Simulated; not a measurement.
# RbSe: ladder of methods at one geometry in Python

How do the methods compare on RbSe, in result and in cost? Wanted for RbSe: a ladder of methods at one geometry.

Computed with an electronic-structure code through its Python package. The levels of theory stand in the script.

## (1) The system

Bond lengths: Rb1–Se2 3.175 Å.

rbse.xyz, read by the script:

```xyz
2

Rb    0.00000    0.00000    0.00000
Se    0.00000    0.00000    3.17500
```

## (2) The code

Input file rbse.py:

```python
import warnings

import dft as az

BASIS = "def2-SVP"


def main() -> None:
    warnings.simplefilter("ignore", az.DeckWarning)

    rbse = az.Crystal.molecule_from_extxyz("rbse.xyz")

    model = (
        rbse.calculation()
        .basis(gaussian=BASIS)
        .spin("collinear", total=1)
    )

    methods = ["mp2", "ccsd", "ccsd_t", "bccd_t"]
    reports = [model.correlation(m).run().report for m in methods]
    print(f"Hartree-Fock reference {reports[0]['reference_energy_ev'] / 27.211386246:.6f} Ha")
    best = reports[-1]["free_energy_ev"] - reports[-1]["reference_energy_ev"]
    for method, each in zip(methods, reports):
        gained = each["free_energy_ev"] - each["reference_energy_ev"]
        print(f"{method:8s} total {each['free_energy_ev'] / 27.211386246:.6f} Ha  correlation {gained:9.4f} eV  ({100 * gained / best:.1f} % of the last)")


if __name__ == "__main__":
    main()
```

## (3) What the engine is handed

The engine receives this input (first run):

```yaml
crystal:
  periodic: [false, false, false]
  atoms:
    - { symbol: Rb, position_ang: [0.0, 0.0, 0.0] }
    - { symbol: Se, position_ang: [0.0, 0.0, 3.175] }
basis:
  gaussian:
    orbitals: def2-SVP
magnetization:
  spin_polarized: true
  initial_magnetization: 1.0
correlation:
  method: mp2
```

## (4) Running it

The run is started by

```
$ python rbse.py
```

What it wrote:

```text
Hartree-Fock reference -2423.385334 Ha
mp2      total -2423.647651 Ha  correlation   -7.1380 eV  (94.2 % of the last)
ccsd     total -2423.658205 Ha  correlation   -7.4252 eV  (98.0 % of the last)
ccsd_t   total -2423.663779 Ha  correlation   -7.5769 eV  (100.0 % of the last)
bccd_t   total -2423.663875 Ha  correlation   -7.5795 eV  (100.0 % of the last)
```

It took 95 s on 1 thread of Arm Neoverse V1, shared host; peak memory 0.27 GiB.

## (5) What changed from run to run

The engine's inputs for the other runs:

Run 2, against run 1:

```diff
@@ -13 +13 @@
-  method: mp2
+  method: ccsd
```

Run 3, against run 1:

```diff
@@ -13 +13 @@
-  method: mp2
+  method: ccsd_t
```

Run 4, against run 1:

```diff
@@ -13 +13 @@
-  method: mp2
+  method: bccd_t
```

## (6) The runs side by side

One row for each of the 4 runs:

| run | method | energy (eV) | <S²> | iterations in all | CPU time (s) |
| --- | --- | --- | --- | --- | --- |
| 1 | mp2 | -65950.8124 | 0.76 | 111 | 2.9 |
| 2 | ccsd | -65951.0996 | 0.76 | 690 | 27 |
| 3 | ccsd_t | -65951.2512 | 0.76 | 690 | 32 |
| 4 | bccd_t | -65951.2538 | 0.76 | 690 | 33 |

Correlation energies (total less mean field):

| method | correlation (eV) | share of the last | miss against the last (eV) | CPU time (s) |
| --- | --- | --- | --- | --- |
| mp2 | -7.138 | 94.2 % | +0.441 | 2.9 |
| ccsd | -7.425 | 98.0 % | +0.154 | 27 |
| ccsd_t | -7.577 | 100.0 % | +0.003 | 32 |
| bccd_t | -7.579 | 100.0 % | +0.000 | 33 |

## (7) Summary of results

| quantity | value |
| --- | --- |
| runs compared | 4 |
| correlation energy, last run | -7.579 eV |

What this shows: mp2 catches 94 % of the correlation energy of bccd_t. In CPU time, run 4 (bccd_t) cost about 11 times as much as run 1 (mp2). What to keep in mind:
- The geometry is a force-field or estimated start, not a minimum of this method, and the basis set is short of its limit. A lower total doesn't mark the better method: functionals have no common bound, and MP2 and coupled cluster aren't variational.
- def2 sets replace the cores of elements past krypton by effective core potentials.
- The run takes the species as open-shell (spin multiplicity 2), which needn't be its ground state.
- Inner cores stay frozen; a filled d shell under the valence of the heavier atoms is correlated with it.
- The spin state was assumed, and another may lie lower.
